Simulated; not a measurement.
# CrWN2: properties of a relaxed candidate, part 3 of 3

This session takes a relaxed cell of CrWN2 and sets out to compute bands, density of states and charges, tighten the relaxation and test it by its phonons.

DFT PBE, scalar-relativistic, plane waves, PAW.

## Step 6: Force constants and dispersion

File input.yaml:

```yaml
crystal:
  lattice:
    - [4.8827332957, 0.0, -0.001753833]
    - [0.0, 2.7996307636, 0.0]
    - [-0.0162881872, 0.0, 5.4287550015]
  atoms:
    - { symbol: Cr, position: [0.7762498554, 0.75, 0.4984741725] }
    - { symbol: Cr, position: [0.2237501446, 0.25, 0.5015258275] }
    - { symbol: W, position: [0.7403784155, 0.75, 0.9990525826] }
    - { symbol: W, position: [0.2596215845, 0.25, 0.0009474174] }
    - { symbol: "N", position: [0.0824169276, 0.75, 0.2590019247] }
    - { symbol: "N", position: [0.5849516243, 0.25, 0.2747146385] }
    - { symbol: "N", position: [0.9175830724, 0.25, 0.7409980753] }
    - { symbol: "N", position: [0.4150483757, 0.75, 0.7252853615] }
basis:
  ecutwfc: 420
kpoints:
  mp_grid: { grid: [8, 16, 8] }
hamiltonian:
  xc: pbe
scf:
  occupations: { method: fermi_dirac, width: 0.15 }
output:
  eigenvalues: true
phonons:
  method: dfpt
  eigenvectors: true
  qmesh: [2, 4, 1]
  temperatures: { t_max: 1000, t_step: 100 }
  qpath:
    path:
      - [0.0, 0.0, 0.0]
      - [0.0, 0.5, 0.0]
      - [0.0, 0.5, 0.5]
      - [0.0, 0.0, 0.5]
      - [0.0, 0.0, 0.0]
      - [-0.5, 0.0, 0.5]
      - [-0.5, 0.5, 0.5]
      - [0.0, 0.5, 0.0]
      - [-0.5, 0.5, 0.0]
      - [-0.5, 0.0, 0.0]
      - [0.0, 0.0, 0.0]
    npoints: 8
```

Launch:

```bash
$ dft run input.yaml --threads 4 --pin off --max-ram 8192MiB --backend cpu --events-out ev --progress --plain --runs-dir out
```

What it wrote:

```text
Warning: RAYON_NUM_THREADS=4 ignored (pool sized by the plan → 4); use --threads N
band count auto-derived: 47 (N_el = 76.0; filled up to band 38; 46 by the electrons, moments and atoms)
Engine: dft, aarch64-unknown-linux-gnu
Pseudopotentials: kind: paw
Pseudopotential: Cr, paw, valence charge 14, recommended cutoff 420 eV (normal), Cr.paw
Pseudopotential: W, paw, valence charge 14, recommended cutoff 420 eV (normal), W.paw
Pseudopotential: N, paw, valence charge 5, recommended cutoff 420 eV (normal), N.paw
Functional definition: PBE
  parameter kappa = 0.804
  parameter beta = 0.06672455060314922
  exchange = pbe_x(kappa = kappa, mu = beta*pi^2/3)
  correlation = pbe_c(beta = beta)
Crystal: 8 atoms, lattice volume = 74.210 Å³
Basis set: ecut = 420 eV, 1453 PW (Γ), exchange–correlation on 72×40×80 points (8 copies of the dense FFT grid, shifted against one another)
Bands: 47, of which v1, the nominal top of the filled ones, is band 38 counted from 1 (37 counted from 0)
Symmetry: 4 space group operations
k-points: 306 of 1024
Non-local potential: Cr, projectors of the file, l = 0: 3, l = 1: 2, l = 2: 3, l = 3: 1
Non-local potential: W, projectors of the file, l = 0: 3, l = 1: 2, l = 2: 2, l = 3: 1
Non-local potential: N, projectors of the file, l = 0: 2, l = 1: 2, l = 2: 1
PAW form: soft (Blöchl's): semilocal exchange-correlation on the pseudo side does not see the compensation charge
PAW one-centre angular grid: Cr, 590 points (default); XC on 64 Gauss nodes
PAW one-centre angular grid: W, 590 points (default); XC on 64 Gauss nodes
PAW one-centre angular grid: N, 110 points (default); XC on 64 Gauss nodes
Initial density: superposition of atomic densities (neutral atoms: chi_scale 0, normalization atom), corrected by the library's trained network
Initial wavefunctions: pseudopotential atomic-orbital guess
Functional: x = pbe(κ = 0.804, μ = 0.2195149727645171), c = pbe(β = 0.06672455060314922)
SCF iter   1: F=—  HF=-29064.029724 eV  |F-HF|=—  |Δ(HF+E_count)|=         —  Δρ=1.34e-2  dr2=1.98e-1  ethr=1.77e-3  ⟨swp⟩=5.5  Hψ=55999  notcnv=0
preconditioner: auto → Kerker (q_TF=auto, 2.739 Å⁻¹)  [metal: Δε(μ)=0.003 eV  Ē_g=8.349 eV  σ=0.150 eV  W_gap=0.01  n_scr=26 (ndim 8)  ℏωp=28.6 eV  f_vac=0.000  D(μ)=4.38/eV (n_scr^D=42)]
SCF iter   2: F=—  HF=-29064.019666 eV  |F-HF|=—  |Δ(HF+E_count)|=   1.01e-2  Δρ=6.55e-3  dr2=5.51e-2  ethr=2.60e-4  ⟨swp⟩=1.0  Hψ=16830  notcnv=0
SCF iter   3: F=—  HF=-29064.016287 eV  |F-HF|=—  |Δ(HF+E_count)|=   3.38e-3  Δρ=9.39e-4  dr2=1.21e-3  ethr=7.26e-5  ⟨swp⟩=1.0  Hψ=14391  notcnv=0
SCF iter   4: F=—  HF=-29064.016194 eV  |F-HF|=—  |Δ(HF+E_count)|=   9.36e-5  Δρ=3.00e-4  dr2=6.86e-5  ethr=1.59e-6  ⟨swp⟩=2.0  Hψ=19375  notcnv=0
SCF iter   5: F=—  HF=-29064.016179 eV  |F-HF|=—  |Δ(HF+E_count)|=   1.49e-5  Δρ=9.36e-5  dr2=9.39e-6  ethr=9.03e-8  ⟨swp⟩=2.6  Hψ=23196  notcnv=0
SCF iter   6: F=—  HF=-29064.016180 eV  |F-HF|=—  |Δ(HF+E_count)|=   1.57e-6  Δρ=3.91e-5  dr2=2.08e-6  ethr=1.24e-8  ⟨swp⟩=2.1  Hψ=19835  notcnv=0
SCF iter   7: F=—  HF=-29064.016180 eV  |F-HF|=—  |Δ(HF+E_count)|=   4.79e-7  Δρ=1.35e-5  dr2=1.42e-7  ethr=2.74e-9  ⟨swp⟩=2.3  Hψ=18960  notcnv=0
SCF iter   8: F=—  HF=-29064.016180 eV  |F-HF|=—  |Δ(HF+E_count)|=   1.43e-8  Δρ=3.64e-6  dr2=1.63e-8  ethr=1.87e-10  ⟨swp⟩=2.0  Hψ=20169  notcnv=0
SCF iter   9: F=—  HF=-29064.016180 eV  |F-HF|=—  |Δ(HF+E_count)|=   1.67e-9  Δρ=1.07e-6  dr2=1.45e-9  ethr=2.15e-11  ⟨swp⟩=2.2  Hψ=20155  notcnv=0
SCF iter  10: F=—  HF=-29064.016180 eV  |F-HF|=—  |Δ(HF+E_count)|=  1.96e-10  Δρ=5.42e-7  dr2=2.39e-10  ethr=1.91e-12  ⟨swp⟩=2.1  Hψ=19585  notcnv=0
SCF iter  11: F=—  HF=-29064.016180 eV  |F-HF|=—  |Δ(HF+E_count)|=  2.18e-11  Δρ=1.76e-7  dr2=2.20e-11  ethr=1.00e-12  ⟨swp⟩=1.0  Hψ=14383  notcnv=0
SCF iter  12: F=-29064.016180 eV  HF=-29064.016180 eV  |F-HF|=0.00e0  |Δ(HF+E_count)|=  1.46e-11  Δρ=4.62e-8  dr2=2.08e-12  ethr=1.00e-12  ⟨swp⟩=6.1  Hψ=61407  notcnv=0
SCF 1 converged in 12 iterations: F = -29064.016180 eV  dr2 = 2.08e-12
phonons: the bands overlap, so this run is a metal and interpolates without the dipole-dipole term. If the crystal is really an insulator or semiconductor, its LO-TO splitting is missing
NSCF: frozen V_eff on 306 k-points
NSCF: frozen V_eff on 306 k-points
DFPT response loops at q = (0, 0, 0) (fractional): preconditioner auto → Kerker (q_TF=auto, 2.739 Å⁻¹) (partly filled bands, converged f_vac=0.000); β = 1.00, the filter's whole step (`scf.mixing.beta` (0.50) is not read by the response loops under this deck's `scf.mixing.preconditioner`; to damp them name `kerker` or `kerker_dos`, under which they read `scf.mixing.beta`, and type it under 1.00, their step now; both keys bind the ground state too); Broyden in place of MSR1
NSCF: frozen V_eff on 1088 k-points
DFPT response loops at q = (0, 0.25, 0) (fractional): mixed as the last ones told, above
NSCF: frozen V_eff on 612 k-points
DFPT response loops at q = (0, -0.5, 0) (fractional): mixed as the last ones told, above
NSCF: frozen V_eff on 612 k-points
DFPT response loops at q = (-0.5, 0, 0) (fractional): mixed as the last ones told, above
NSCF: frozen V_eff on 1088 k-points
DFPT response loops at q = (-0.5, 0.25, 0) (fractional): mixed as the last ones told, above
```

Run time: 70 min. Hardware: 4 threads of Arm Neoverse N1, shared host.

Time ran out before the run ended; nothing from it is used below.

## Step 7: Phonons at the zone centre

Changes to input.yaml since step 6:

```diff
@@ -27,17 +27 @@
   eigenvectors: true
-  qmesh: [2, 4, 1]
-  temperatures: { t_max: 1000, t_step: 100 }
-  qpath:
-    path:
-      - [0.0, 0.0, 0.0]
-      - [0.0, 0.5, 0.0]
-      - [0.0, 0.5, 0.5]
-      - [0.0, 0.0, 0.5]
-      - [0.0, 0.0, 0.0]
-      - [-0.5, 0.0, 0.5]
-      - [-0.5, 0.5, 0.5]
-      - [0.0, 0.5, 0.0]
-      - [-0.5, 0.5, 0.0]
-      - [-0.5, 0.0, 0.0]
-      - [0.0, 0.0, 0.0]
-    npoints: 8
```

Launch:

```bash
$ dft run input.yaml --threads 4 --pin off --max-ram 8192MiB --backend cpu --events-out ev --progress --plain --runs-dir out
```

What it wrote:

```text
Warning: RAYON_NUM_THREADS=4 ignored (pool sized by the plan → 4); use --threads N
band count auto-derived: 47 (N_el = 76.0; filled up to band 38; 46 by the electrons, moments and atoms)
zone centre: on kpoints.mp_grid the ground state, and the responses unless they are solved on pairs of k-points, stand on 306 of the mesh's 1024 k-points, reduced under 2 symmetry operations, with k and −k counted as one. Each operation leaves every solved displacement unchanged or reverses it
[... 10 set-up lines as earlier in the session ...]
Crystal: 8 atoms, lattice volume = 74.210 Å³
Basis set: ecut = 420 eV, 1453 PW (Γ), exchange–correlation on 72×40×80 points (8 copies of the dense FFT grid, shifted against one another)
Bands: 47, of which v1, the nominal top of the filled ones, is band 38 counted from 1 (37 counted from 0)
[... 1 set-up line as earlier in the session ...]
k-points: 306 of 1024 (irreducible under 2 space group operations, time reversal used)
[... 10 set-up lines as earlier in the session ...]
SCF iter   1: F=—  HF=-29064.029724 eV  |F-HF|=—  |Δ(HF+E_count)|=         —  Δρ=1.34e-2  dr2=1.98e-1  ethr=1.77e-3  ⟨swp⟩=5.5  Hψ=55999  notcnv=0
preconditioner: auto → Kerker (q_TF=auto, 2.739 Å⁻¹)  [metal: Δε(μ)=0.003 eV  Ē_g=8.349 eV  σ=0.150 eV  W_gap=0.01  n_scr=26 (ndim 8)  ℏωp=28.6 eV  f_vac=0.000  D(μ)=4.38/eV (n_scr^D=42)]
SCF iter   2: F=—  HF=-29064.019666 eV  |F-HF|=—  |Δ(HF+E_count)|=   1.01e-2  Δρ=6.55e-3  dr2=5.51e-2  ethr=2.60e-4  ⟨swp⟩=1.0  Hψ=16830  notcnv=0
SCF iter   3: F=—  HF=-29064.016287 eV  |F-HF|=—  |Δ(HF+E_count)|=   3.38e-3  Δρ=9.39e-4  dr2=1.21e-3  ethr=7.26e-5  ⟨swp⟩=1.0  Hψ=14391  notcnv=0
SCF iter   4: F=—  HF=-29064.016194 eV  |F-HF|=—  |Δ(HF+E_count)|=   9.36e-5  Δρ=3.00e-4  dr2=6.86e-5  ethr=1.59e-6  ⟨swp⟩=2.0  Hψ=19375  notcnv=0
SCF iter   5: F=—  HF=-29064.016179 eV  |F-HF|=—  |Δ(HF+E_count)|=   1.49e-5  Δρ=9.36e-5  dr2=9.39e-6  ethr=9.03e-8  ⟨swp⟩=2.6  Hψ=23196  notcnv=0
SCF iter   6: F=—  HF=-29064.016180 eV  |F-HF|=—  |Δ(HF+E_count)|=   1.57e-6  Δρ=3.91e-5  dr2=2.08e-6  ethr=1.24e-8  ⟨swp⟩=2.1  Hψ=19835  notcnv=0
SCF iter   7: F=—  HF=-29064.016180 eV  |F-HF|=—  |Δ(HF+E_count)|=   4.79e-7  Δρ=1.35e-5  dr2=1.42e-7  ethr=2.74e-9  ⟨swp⟩=2.3  Hψ=18960  notcnv=0
SCF iter   8: F=—  HF=-29064.016180 eV  |F-HF|=—  |Δ(HF+E_count)|=   1.43e-8  Δρ=3.64e-6  dr2=1.63e-8  ethr=1.87e-10  ⟨swp⟩=2.0  Hψ=20169  notcnv=0
SCF iter   9: F=—  HF=-29064.016180 eV  |F-HF|=—  |Δ(HF+E_count)|=   1.67e-9  Δρ=1.07e-6  dr2=1.45e-9  ethr=2.15e-11  ⟨swp⟩=2.2  Hψ=20155  notcnv=0
SCF iter  10: F=—  HF=-29064.016180 eV  |F-HF|=—  |Δ(HF+E_count)|=  1.96e-10  Δρ=5.42e-7  dr2=2.39e-10  ethr=1.91e-12  ⟨swp⟩=2.1  Hψ=19585  notcnv=0
SCF iter  11: F=—  HF=-29064.016180 eV  |F-HF|=—  |Δ(HF+E_count)|=  2.18e-11  Δρ=1.76e-7  dr2=2.20e-11  ethr=1.00e-12  ⟨swp⟩=1.0  Hψ=14383  notcnv=0
SCF iter  12: F=-29064.016180 eV  HF=-29064.016180 eV  |F-HF|=0.00e0  |Δ(HF+E_count)|=  1.46e-11  Δρ=4.62e-8  dr2=2.08e-12  ethr=1.00e-12  ⟨swp⟩=6.1  Hψ=61407  notcnv=0
SCF 1 converged in 12 iterations: F = -29064.016180 eV  dr2 = 2.08e-12
DFPT response loops at Γ: preconditioner auto → Kerker (q_TF=auto, 2.739 Å⁻¹) (partly filled bands, converged f_vac=0.000); β = 1.00, the filter's whole step (`scf.mixing.beta` (0.50) is not read by the response loops under this deck's `scf.mixing.preconditioner`; to damp them name `kerker` or `kerker_dos`, under which they read `scf.mixing.beta`, and type it under 1.00, their step now; both keys bind the ground state too); Broyden in place of MSR1
SCF converged after 12 iterations
Free energy (F): -29064.016180 eV
Harris-Foulkes:  -29064.016180 eV  (|F-HF|=0.00e0)
Internal energy: -29063.674545 eV  (E = F + TS)
E sigma→0 (E₀):  -29063.845362 eV
Entropy (-TS):   -0.341635 eV (-42.704 meV/atom)
Fermi energy:    20.471401 eV
--- Per-component energies (eV) ---
  E_band       = -326.646630
  E_kinetic    = 2119.707600
  E_local      = -4190.090335  (includes V_loc(G=0)·N_el)
  E_nonlocal   = 339.050765
  E_hartree    = 1676.164760
  E_xc         = -1057.129158
  E_vxc        = -1144.675377  (∫ρ·V_xc dr)
  E_paw        = -20022.825199  (= ΣΔE_a)
  E_vpaw       = -802.969668  (= ΣTr[D̂ρ^β])
  E_aug_tail   = 0.000916  (compensation charges beyond the density's cutoff)
  E_ewald      = -7928.553892
  E_smearing   = -0.341635  (= −TS)
  E_closure    = 0.000000  (closes the sum)
  Σ components = -29064.016180   (vs F -29064.016180, Δ=0.00e0)
--- Band table (eV; the first three rows and the last of 306) ---
  k-point 0: bands = ["-54.4788", "-54.3846", "-51.9989", "-51.9388", "-23.5214", "-23.4909", "-23.4436", "-23.2614", "-23.1597", "-23.1255", "-19.3304", "-18.9871", "-18.7751", "-18.4707", "-18.2225", "-18.2128", "2.1988", "3.9259", "4.7447", "5.3597", "10.8059", "11.0558", "12.6291", "14.2363", "14.5292", "15.0073", "15.0329", "15.6423", "15.9638", "15.9996", "17.1163", "17.4114", "18.1292", "18.4928", "18.5814", "18.9694", "19.0186", "19.4108", "19.5501", "21.0284", "21.2760", "21.4809", "21.6170", "21.8696", "21.8920", "23.1074", "24.3056"]
  k-point 1: bands = ["-54.4787", "-54.3846", "-51.9990", "-51.9388", "-23.5194", "-23.4908", "-23.4420", "-23.2614", "-23.1597", "-23.1255", "-19.3305", "-18.9909", "-18.7779", "-18.4708", "-18.2225", "-18.2128", "2.2690", "3.9440", "4.6275", "5.3206", "10.9802", "11.1295", "12.6536", "14.1616", "14.5961", "15.0720", "15.1019", "15.3839", "15.7050", "16.1794", "17.2083", "17.3641", "17.9391", "17.9793", "18.3301", "19.4255", "19.4350", "19.4670", "19.6325", "21.2385", "21.2928", "21.3545", "21.5386", "21.8875", "21.9111", "23.1378", "24.2970"]
  k-point 2: bands = ["-54.4787", "-54.3846", "-51.9991", "-51.9389", "-23.5145", "-23.4907", "-23.4381", "-23.2614", "-23.1596", "-23.1255", "-19.3308", "-18.9999", "-18.7848", "-18.4709", "-18.2226", "-18.2129", "2.4720", "3.9441", "4.3763", "5.2142", "11.3250", "11.4503", "12.7092", "13.9740", "14.7928", "14.8283", "15.2592", "15.2798", "15.3083", "16.4667", "16.7426", "17.3023", "17.3164", "17.8824", "18.4107", "19.5434", "19.6390", "19.9669", "19.9677", "20.8552", "21.2718", "21.4777", "21.7830", "22.0004", "22.0475", "23.2259", "24.1641"]
  k-point 305: bands = ["-54.3843", "-54.3843", "-51.9478", "-51.9478", "-23.5051", "-23.5051", "-23.4396", "-23.4396", "-23.2056", "-23.2056", "-19.3358", "-19.3358", "-18.7931", "-18.7931", "-18.4766", "-18.4766", "4.2451", "4.2451", "5.0813", "5.0813", "11.6870", "11.6870", "12.7867", "12.7867", "13.6345", "13.6345", "14.9287", "14.9287", "15.3089", "15.3089", "15.8302", "15.8302", "16.9364", "16.9364", "18.4484", "18.4484", "21.1414", "21.1414", "21.3671", "21.3671", "22.6903", "22.6903", "23.4408", "23.4408", "23.9367", "23.9367", "24.1003"]
--- Phonons (Γ-DFPT): 12 representative perturbations + reference, on 306 of 1024 k-points (Σ response iterations 43) ---
  k mesh reduced under 2 symmetry operations, with k and −k counted as one. Each operation leaves every solved displacement unchanged or reverses it
  ASR residual: 1.992e-3 → 0.000e0 eV/Å²; symmetrization residual: 6.580e-6 eV/Å²
  ASR residual per site (eV/Å²): 1.99e-3 1.99e-3 9.39e-4 9.39e-4 1.65e-4 2.70e-4 1.65e-4 2.70e-4
  Γ frequencies (cm⁻¹): 0.00 0.00 0.00 113.75 127.73 148.94 172.36 174.21 203.25 258.00 301.19 334.70 384.81 426.45 438.52 461.69 477.88 505.18 511.65 514.08 554.35 598.59 614.83 629.29
  non-analytic LO–TO correction: not included (Born effective charges unavailable; polar crystals: no LO–TO splitting at Γ)
```

Wall time 13 min (4 threads of Arm Neoverse N1, shared host); peak memory 3.6 GiB.

The optical modes at Γ, the three translations left out (i: imaginary):

```
cm⁻¹    THz  modes
 114   3.41      1
 128   3.83      1
 149   4.47      1
 172   5.17      1
 174   5.22      1
 203   6.09      1
 258   7.73      1
 301   9.03      1
 335  10.03      1
 385  11.54      1
 426  12.78      1
 439  13.15      1
 462  13.84      1
 478  14.33      1
 505  15.14      1
 512  15.34      1
 514  15.41      1
 554  16.62      1
 599  17.95      1
 615  18.43      1
 629  18.87      1
```

Displacements in the lowest optical mode (114 cm⁻¹), eigenvector over the root of the mass, scaled so that the longest move is 1.

```
atom     x      y     z
 Cr1  0.00   0.13  0.00
 Cr2  0.00  -0.13  0.00
  W3  0.00   1.00  0.00
  W4  0.00  -1.00  0.00
  N5  0.00  -0.30  0.00
  N6  0.00   0.36  0.00
  N7  0.00   0.30  0.00
  N8  0.00  -0.36  0.00
```

Displacements in the highest mode (629 cm⁻¹), eigenvector over the root of the mass, scaled so that the longest move is 1.

```
atom      x     y      z
 Cr1   0.00  0.00   0.06
 Cr2   0.00  0.00  -0.06
  W3   0.01  0.00  -0.02
  W4  -0.01  0.00   0.02
  N5   0.50  0.00  -0.87
  N6  -0.29  0.00  -0.58
  N7  -0.50  0.00   0.87
  N8   0.29  0.00   0.58
```

## Step 8: Outcome

The summary covers parts 1 to 3.

```
                 quantity                                  value
                      gap                           none (metal)
states at the Fermi level                   4.23 per eV per cell
            Bader charges  Cr +1.36, W +1.52, N -1.46 to -1.43 e
       optical modes at Γ                        114 to 629 cm⁻¹
```

Bands cross the Fermi level: a metal at this level of theory. Of the projected weight within 0.25 eV of the Fermi level, the largest part is Cr 3d (54 %) and W 5d (29 %). Bader charges reach 1.5 e, so charge transfer in this metal is strong. All optical modes at Γ are real, so no distortion that keeps the cell lowers the energy to second order; that says nothing of other wave vectors. These runs have no spin-orbit coupling; with W it would split and shift bands. The final runs have no spin polarisation, so a magnetic state may lie lower. In a metal such response values depend on mesh and smearing, which were not converged here.
